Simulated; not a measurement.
Crystal: SiTe.

```
CELL_PARAMETERS angstrom
3.71434 0.00000 0.00000
-1.85717 3.21671 0.00000
0.00000 0.00000 4.97637
ATOMIC_POSITIONS crystal
Si 0.00000 0.00000 0.50000
Te 0.00000 0.00000 0.00000
```

The cell was built by a generator and needn't be a form met in nature.

```yaml
Program: an electronic-structure code
Task: relaxation of cell and atoms
Functional: PBEsol
Dispersion: D4
Potentials_or_basis: built-in PAW
Cutoff: "420 eV (not typed: the program's choice for these potentials)"
k_mesh: 8 × 8 × 6
Occupations: fermi-dirac, width 0.05 eV
Spin: no spin polarisation
```

At the start: volume 29.73 Å³/atom.

Problem. How do energy, volume and symmetry change on relaxing?

Solution. It ends after 10 steps and the volume is 22.69 Å³/atom (-23.7 %); space group P6/mmm (No. 191, to 0.05 Å).

The path:
```
step  energy change (eV)  largest force (eV/Å)  volume (Å³)
   1              0.0000                0.0000        59.46
   2             -0.2668                0.0000        54.45
   3             -0.6760                0.0000        50.15
   4             -1.0690                0.0000        46.87
   5             -1.0711                0.0000        43.15
   6             -1.1056                0.0000        45.23
   7             -1.1061                0.0000        45.48
   8             -1.1062                0.0000        45.41
   9             -1.1062                0.0000        45.38
  10             -1.1056                0.0000        45.38
```

Final structure:
```yaml
crystal:
  lattice:
    - [3.10340, 0.00000, 0.00000]
    - [-1.55170, 2.68763, 0.00000]
    - [0.00000, 0.00000, 5.44131]
  atoms:
    - { symbol: Si, position: [0.00000, 0.00000, 0.50000] }
    - { symbol: Te, position: [0.00000, 0.00000, 0.00000] }
```

Caveat: the volume moved by over 15 %; the plane-wave basis is chosen anew once the cell has moved, so the energies of steps on either side of that aren't comparable; the PAW data sets come from PBE, with cores solved anew for the run's functional, which leaves a small shift of forces and pressure.

The PBEsol+D4 cell relaxation behind this (2 atoms in its input) took 32 s of wall time on 2 threads of Intel Xeon at 2.5 GHz (Skylake/Cascade Lake), with a peak memory of 0.37 GiB. Launch command: `dft run input.yaml --threads 2 --pin off --max-ram 5632MiB --backend cpu --events-out ev --progress --plain --runs-dir out`. The host was shared with other jobs. The program was a development build.
